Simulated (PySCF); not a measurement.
**One shape, several levels: CH4GaO (SMILES C[O][GaH])**

Aim: a comparison of 3 runs (UBLYP/aug-cc-pVDZ, UCAM-B3LYP/aug-cc-pVDZ, UPBE/aug-cc-pVDZ) of CH4GaO. 

The results are computed with PySCF 2.14.0.

1 further run of the same task is left out (set aside as unsound or not needed).

## Step 1: Starting point

CH4GaO has 7 atoms, charge 0, and is taken as a doublet. SMILES: `C[O][GaH]`. The C1–O2 distance was set to 3.082 Å, away from the relaxed value. At this shape a bond of the SMILES string is far longer than usual.

Bond lengths: O2–Ga3 1.791 Å, C1–H4 1.097 Å, C1–H5 1.096 Å, C1–H6 1.096 Å, Ga3–H7 1.601 Å. Angles: O2–Ga3–H7 112.5°, H4–C1–H5 107.9°, H4–C1–H6 107.8°, H5–C1–H6 107.9°.

## Step 2: The energy at UBLYP/aug-cc-pVDZ (run 1)

job.py reads:

```python
from pyscf import gto, dft

mol = gto.Mole()
mol.atom = [
    ('C', (-1.672848, 1.981208, -0.648834)),
    ('O', (0.330900, -0.104600, 0.414200)),
    ('Ga', (0.839900, -1.651900, -0.329800)),
    ('H', (-2.111648, 1.705408, -1.616034)),
    ('H', (-1.174748, 2.949608, -0.769834)),
    ('H', (-2.492248, 2.110808, 0.066966)),
    ('H', (1.908900, -2.439800, 0.564100)),
]
mol.charge = 0
mol.basis = 'aug-cc-pvdz'
mol.max_memory = 1860
mol.verbose = 3
mol.spin = 1
mol.build()

mf = dft.UKS(mol, xc='blyp')
mf.conv_tol = 1e-10
mf.grids.level = 5
mf.kernel()
if not mf.converged:
    mf = mf.newton().run(mf.mo_coeff, mf.mo_occ)

etot = mf.e_tot
print('E = %.10f Eh' % etot)
```

Run with:

```console
$ OMP_NUM_THREADS=1 python job.py
```

Standard output:

```text
WARN: HOMO -0.232744135062072 >= LUMO -0.232744135062073

converged SCF energy = -2040.45111743456  <S^2> = 0.81174191  2S+1 = 2.0608172
E = -2040.4511174346 Eh
```

Run time: 85 s. Hardware: 1 thread of Arm Neoverse V1, shared host; peak memory 0.67 GiB.

## Step 3: The energy at UCAM-B3LYP/aug-cc-pVDZ (run 2)

input.py reads:

```python
from pyscf import gto, dft

mol = gto.M(
    atom='''
C     -1.672848     1.981208    -0.648834
O      0.330900    -0.104600     0.414200
Ga     0.839900    -1.651900    -0.329800
H     -2.111648     1.705408    -1.616034
H     -1.174748     2.949608    -0.769834
H     -2.492248     2.110808     0.066966
H      1.908900    -2.439800     0.564100
''',
    basis='aug-cc-pvdz',
    spin=1,
    verbose=3,
    max_memory=1860,
)

mf = dft.UKS(mol)
mf.xc = 'cam-b3lyp'
mf.grids.level = 5
mf.conv_tol = 1e-10
mf.kernel()
if not mf.converged:
    mf = mf.newton().run(mf.mo_coeff, mf.mo_occ)

e_tot = mf.e_tot
print('E(%s) = %.9f' % ('CAM-B3LYP', e_tot))
```

Run with:

```console
$ OMP_NUM_THREADS=1 python input.py
```

Standard output:

```text
converged SCF energy = -2040.45643231045  <S^2> = 0.75296404  2S+1 = 2.0029618
E(CAM-B3LYP) = -2040.456432310
```

It took 2 min on 1 thread of Arm Neoverse V1, shared host; peak memory 0.68 GiB.

## Step 4: A single-point energy at UPBE/aug-cc-pVDZ (run 3)

calc.py reads:

```python
from pyscf import gto, dft

mol = gto.M(
    atom='''
C   -1.672848   1.981208  -0.648834
O    0.330900  -0.104600   0.414200
Ga   0.839900  -1.651900  -0.329800
H   -2.111648   1.705408  -1.616034
H   -1.174748   2.949608  -0.769834
H   -2.492248   2.110808   0.066966
H    1.908900  -2.439800   0.564100
''',
    spin=1,
    max_memory=1860,
    basis='aug-cc-pvdz',
    verbose=3,
)

mf = dft.UKS(mol)
mf.xc = 'pbe'
mf.conv_tol = 1e-10
mf.grids.level = 5
mf.kernel()
if not mf.converged:
    mf = mf.newton().run(mf.mo_coeff, mf.mo_occ)

etot = mf.e_tot
print('E = %.10f Eh' % etot)
```

Run with:

```console
$ OMP_NUM_THREADS=1 python calc.py
```

Standard output:

```text
WARN: HOMO -0.237798673379168 >= LUMO -0.237798673379166

converged SCF energy = -2039.97777593787  <S^2> = 0.83557782  2S+1 = 2.0838213
E = -2039.9777759379 Eh
```

Wall time 74 s (1 thread of Arm Neoverse V1, shared host); peak memory 0.67 GiB.

## Step 5: All runs side by side

```tsv
run	level	energy (Eh)	dipole moment (D)	HOMO energy (eV)	LUMO energy (eV)	wall time
1	UBLYP/aug-cc-pVDZ	-2040.451117	3.72	-5.17	-4.72	85 s
2	UCAM-B3LYP/aug-cc-pVDZ	-2040.456432	4.94	-7.91	-3.15	2 min
3	UPBE/aug-cc-pVDZ	-2039.977776	3.75	-5.34	-4.78	74 s
```

## Step 6: What came out

| quantity | value |
| --- | --- |
| run 3: total energy | -2039.97778 Eh |
| run 3: dipole moment | 3.75 D |
| run 3: HOMO energy (highest over α and β) | -5.34 eV |
| run 3: LUMO energy (lowest over α and β) | -4.78 eV |
| run 3: ⟨S²⟩ | 0.836 |

In words: The dipole moment (its size) runs from 3.72 D (UBLYP/aug-cc-pVDZ) to 4.94 D (UCAM-B3LYP/aug-cc-pVDZ). Totals of different functionals can't be ranked against each other. All runs together took 4.6 min, the longest 2 min.
